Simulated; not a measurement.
A first try at a rigid torsion scan of C2H6BFO, SMILES BOC(C)F, using the program, Python API.

Script `torsion.py`:
```python
import dft as az
from ase import Atoms

atoms = Atoms(["B", "O", "C", "C", "F", "H", "H", "H", "H", "H", "H"], positions=[
    [-1.4023, 1.3445, -0.5227],
    [-0.064, 0.98, -0.2679],
    [-0.0777, -0.3594, 0.1495],
    [1.4731, -0.8255, 0.2368],
    [-0.6123, -0.4804, 1.4069],
    [-2.1005, 1.8931, 0.3221],
    [-1.8818, 1.2574, -1.6115],
    [-0.5417, -1.0162, -0.5571],
    [1.4354, -1.8756, 0.6241],
    [1.9725, -0.2067, 0.9803],
    [1.8647, -0.7681, -0.7399],
])

first = (
    az.Crystal.molecule_from_ase(atoms).calculation()
    .basis(gaussian="cc-pVDZ")
    .functional("pbe0")
    .spin("collinear", total=4)
    .relax(force_tolerance=0.02, max_steps=30)
)
atoms.positions = first.run(threads=1).report["positions_ang"]

start = atoms.get_dihedral(3, 2, 1, 0)
energies = {}
for turn in range(0, 360, 30):
    turned = atoms.copy()
    turned.set_dihedral(3, 2, 1, 0, start + turn, indices=[0, 1, 5, 6])
    calc = (
        az.Crystal.molecule_from_ase(turned).calculation()
        .basis(gaussian="cc-pVDZ")
        .functional("pbe0")
        .spin("collinear", total=4)
    )
    energies[round((start + turn) % 360)] = calc.run(threads=1).report["free_energy_ev"]
floor = min(energies.values())
print("dihedral C3-C2-O1-B0 (deg)   E - E(min) (kcal/mol)")
for angle, e in sorted(energies.items()):
    print(f"{angle:8d} {23.060548 * (e - floor):14.3f}  " + "#" * int(30 * (e - floor) / max(max(energies.values()) - floor, 1e-9)))
```

```console
$ python torsion.py
dihedral C3-C2-O1-B0 (deg)   E - E(min) (kcal/mol)
      20          4.323  ##############################
      50          2.900  ####################
      80          1.404  #########
     110          0.463  ###
     140          0.000
     170          0.587  ####
     200          2.222  ###############
     230          3.170  #####################
     260          2.359  ################
     290          1.484  ##########
     320          2.444  ################
     350          4.055  ############################
```

The script ran to its end, but the result can't be trusted. Why?

The fault: the spin state is higher than the ground state's. The correction:

```diff
--- before
+++ after
@@ -21,4 +21,3 @@
     .functional("pbe0")
-    .spin("collinear", total=4)
-    .relax(force_tolerance=0.02, max_steps=30)
+    .relax(force_tolerance=0.02, max_steps=80)
 )
@@ -35,3 +34,2 @@
         .functional("pbe0")
-        .spin("collinear", total=4)
     )
```

After the fix:

```console
$ python torsion.py
dihedral C3-C2-O1-B0 (deg)   E - E(min) (kcal/mol)
      29          8.270  #######################
      59          3.429  #########
      89          1.482  ####
     119          0.418  #
     149          0.000
     179          0.483  #
     209          1.823  #####
     239          3.645  ##########
     269          2.691  #######
     299          2.611  #######
     329          8.472  #######################
     359         10.726  ##############################
```

The scan is rigid and the energies are electronic, in a modest basis. With rigid groups the curve can differ much from the relaxed path, the start wasn't checked as a minimum of this torsion, and equivalent turns needn't return to the same energy. It ran for 100 s on 1 thread of Arm Neoverse V1, on a shared host, peak memory 0.27 GiB.
